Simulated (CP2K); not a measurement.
# AM1 run of B2SiNH7O (SMILES BO[SiH](B)N)

Aim: the vertical electron affinity of B2SiNH7O at AM1, from 2 runs. 

Program for the calculation: CP2K 2026.2.

1 further run of the same task is left out (set aside as unsound or not needed).

**1. The molecule**

B2SiNH7O: 12 atoms, total charge 0, spin state singlet. As SMILES, `BO[SiH](B)N`. Geometry: a rough force-field guess. This is one conformer, not always the lowest.

Bond lengths: B1–O2 1.465 Å, O2–Si3 1.729 Å, Si3–B4 1.911 Å, Si3–N5 1.829 Å, B1–H6 1.135 Å, B1–H7 1.228 Å, Si3–H8 1.420 Å, B4–H9 1.212 Å, B4–H10 1.130 Å, N5–H11 1.016 Å, N5–H12 1.048 Å. Some angles: B1–O2–Si3 106.4°, O2–Si3–B4 112.8°, O2–Si3–N5 109.9°, B4–Si3–N5 107.6°, O2–B1–H6 124.8°, O2–B1–H7 117.6°, O2–Si3–H8 108.6°, B4–Si3–H8 111.4°, N5–Si3–H8 106.3°, Si3–B4–H9 115.6°.

**2. The energy at AM1**

The input, molecule.inp:

```
&GLOBAL
    PROJECT molecule
    RUN_TYPE ENERGY
    PRINT_LEVEL MEDIUM
&END GLOBAL

&FORCE_EVAL
    METHOD Quickstep
    &DFT
        ! Quickstep
        &QS
            METHOD AM1
            EPS_DEFAULT 1.0E-10
            &SE
                &COULOMB
                    CUTOFF [angstrom] 50
                    RC_RANGE [angstrom] 0
                &END COULOMB
                &EXCHANGE
                    CUTOFF [angstrom] 50
                    RC_RANGE [angstrom] 0
                &END EXCHANGE
            &END SE
        &END QS
        &POISSON
            PERIODIC NONE
            POISSON_SOLVER ANALYTIC
        &END POISSON
        ! SCF settings
        &SCF
            SCF_GUESS ATOMIC
            EPS_SCF 1.0E-07
            MAX_SCF 100
            ADDED_MOS 4
            &DIAGONALIZATION
                ALGORITHM STANDARD
            &END DIAGONALIZATION
            &MIXING
                METHOD DIRECT_P_MIXING
                ALPHA 0.4
            &END MIXING
        &END SCF
        ! extra output
        &PRINT
            &MOMENTS
                PERIODIC F
                REFERENCE COM
                MAX_MOMENT 1
            &END MOMENTS
            &MO ON
                ENERGIES T
                OCCUPATION_NUMBERS T
                NDIGITS 6
                &EACH
                    QS_SCF 0
                &END EACH
                ADD_LAST NUMERIC
            &END MO
            &HIRSHFELD OFF
            &END HIRSHFELD
        &END PRINT
    &END DFT
    &SUBSYS
        &CELL
            ABC 15.7 16.6 15.6
            PERIODIC NONE
        &END CELL
        &COORD
            B      8.212000     9.683500     9.130300
            O      7.227300     8.651200     9.463400
            Si     7.411400     7.400900     8.283200
            B      6.937400     7.971200     6.521500
            N      9.152400     6.841900     8.232600
            H      9.246500     9.763400     9.589600
            H      7.845700    10.607200     8.408700
            H      6.642500     6.277500     8.688600
            H      5.981600     7.410800     6.029800
            H      7.403000     8.865200     6.010400
            H      9.163700     5.992800     7.674300
            H      9.718400     7.588000     7.761600
        &END COORD
    &END SUBSYS
&END FORCE_EVAL
```

On the command line:

```
$ OMP_NUM_THREADS=1 cp2k.psmp molecule.inp > molecule.out
```

Output:

```text
CP2K| version string:                                       CP2K version 2026.2
[...]
 GLOBAL| Method name                                                        CP2K
[...]
 GLOBAL| Run type                                                         ENERGY
[...]
                             - Atoms:                                         12
[...]
                             - Spherical basis functions:                     27
[...]
 Number of electrons:                                                         28
[...]
     1 P_Mix/Diag. 0.40E+00    0.0     0.68207293       -23.9836104643 -2.40E+01
[...]
    20 DIIS/Diag.  0.28E-07    0.0     0.00000007       -31.0952346912 -4.26E-14
  *** SCF run converged in    20 steps ***
  Core-core repulsion energy [eV]:                           1832.44502884079998
  Core Hamiltonian energy [eV]:                             -1332.51818051507348
  Two-electron integral energy [eV]:                        -2692.14243123411325
  Electronic energy [eV]:                                   -2678.58939613212988
  Total energy [eV]:                                         -846.14436729133001
  Atomic reference energy [eV]:                               844.48613637531071
  Heat of formation [kcal/mol]:                               -38.23971638492144
[...]
 SE_DIPOLE| Moment [Debye]         -0.53968083       0.25089970       2.43452107
 SE_DIPOLE| Derivative [a.u.]       0.00000000       0.00000000       0.00000000
 ENERGY| Total FORCE_EVAL ( QS ) energy [hartree]            -31.095234691177254
[...]
```

Run time: 1 s. Hardware: 1 thread of Intel Xeon 6975P-C (Granite Rapids), shared host; peak memory 0.19 GiB.

**3. The doublet anion, same level**

The input, run.inp:

```
&GLOBAL
  PROJECT_NAME run
  RUN_TYPE ENERGY
  PRINT_LEVEL MEDIUM
&END

&FORCE_EVAL
  METHOD Quickstep
  &DFT
    CHARGE -1
    MULTIPLICITY 2
    SPIN_POLARIZED T
    &QS
      METHOD AM1
      EPS_DEFAULT 1.0E-10
      &SE
        &COULOMB
          CUTOFF [angstrom] 50
          RC_RANGE [angstrom] 0
        &END
        &EXCHANGE
          CUTOFF [angstrom] 50
          RC_RANGE [angstrom] 0
        &END
      &END
    &END
    &POISSON
      PERIODIC NONE
      POISSON_SOLVER ANALYTIC
    &END
    &SCF
      SCF_GUESS ATOMIC
      EPS_SCF 1.0E-07
      MAX_SCF 150
      ADDED_MOS 8
      &DIAGONALIZATION
        ALGORITHM STANDARD
      &END
      &MIXING
        METHOD DIRECT_P_MIXING
        ALPHA 0.4
      &END
    &END
    &PRINT
      &MOMENTS
        PERIODIC F
        REFERENCE COM
        MAX_MOMENT 1
      &END
      &MO ON
        ENERGIES T
        OCCUPATION_NUMBERS T
        NDIGITS 6
        &EACH
          QS_SCF 0
        &END
        ADD_LAST NUMERIC
      &END
      &HIRSHFELD OFF
      &END
    &END
  &END
  &SUBSYS
    &CELL
      ABC [angstrom] 15.7 16.6 15.6
      PERIODIC NONE
    &END
    &COORD
      B      8.212000     9.683500     9.130300
      O      7.227300     8.651200     9.463400
      Si     7.411400     7.400900     8.283200
      B      6.937400     7.971200     6.521500
      N      9.152400     6.841900     8.232600
      H      9.246500     9.763400     9.589600
      H      7.845700    10.607200     8.408700
      H      6.642500     6.277500     8.688600
      H      5.981600     7.410800     6.029800
      H      7.403000     8.865200     6.010400
      H      9.163700     5.992800     7.674300
      H      9.718400     7.588000     7.761600
    &END
  &END
&END
```

On the command line:

```
$ OMP_NUM_THREADS=1 cp2k.psmp -i run.inp -o run.out
```

Output:

```text
CP2K| version string:                                       CP2K version 2026.2
[...]
 GLOBAL| Method name                                                        CP2K
[...]
 GLOBAL| Run type                                                         ENERGY
[...]
                             - Atoms:                                         12
[...]
                             - Spherical basis functions:                     27
[...]
 Number of electrons:                                                         15
[...]
     1 P_Mix/Diag. 0.40E+00    0.0     0.34559991       -24.1690803228 -2.42E+01
[...]
    53 DIIS/Diag.  0.69E-07    0.0     0.00000010       -31.1079676232 -9.95E-14
  *** SCF run converged in    53 steps ***
  Core-core repulsion energy [eV]:                           1832.44502884079998
  Core Hamiltonian energy [eV]:                             -1355.16383283184882
  Two-electron integral energy [eV]:                        -2647.54408800368310
  Electronic energy [eV]:                                   -2678.93587683369060
  Total energy [eV]:                                         -846.49084799289051
  Atomic reference energy [eV]:                               844.48613637531071
  Heat of formation [kcal/mol]:                               -46.22975180913510
[...]
 SE_DIPOLE| Moment [Debye]         -2.35270356       0.10159451      -2.26225262
 SE_DIPOLE| Derivative [a.u.]       0.00000000       0.00000000       0.00000000
 ENERGY| Total FORCE_EVAL ( QS ) energy [hartree]            -31.107967623224624
[...]
```

Wall time 1.1 s (1 thread of Intel Xeon 6975P-C (Granite Rapids), shared host); peak memory 0.19 GiB.

**4. What came out**

At AM1:

| quantity | value |
| --- | --- |
| singlet B2SiNH7O: total energy | -31.09523 Eh |
| singlet B2SiNH7O: dipole moment | 2.51 D |
| singlet B2SiNH7O: HOMO energy | -9.68 eV |
| singlet B2SiNH7O: LUMO energy | -0.12 eV |
| singlet B2SiNH7O: HOMO–LUMO gap | 9.56 eV |
| singlet B2SiNH7O: heat of formation | -38.2 kcal/mol |
| doublet anion: total energy | -31.10797 Eh |
| doublet anion: HOMO energy (highest over α and β) | -0.57 eV |
| doublet anion: LUMO energy (lowest over α and β) | 5.69 eV |
| doublet anion: heat of formation | -46.2 kcal/mol |
| vertical electron affinity (to the doublet anion) | 0.346 eV |

**Reading.** At fixed nuclei the extra electron is bound by 0.35 eV (8.0 kcal/mol). A minimal valence basis can't be trusted even for the sign of an electron affinity.
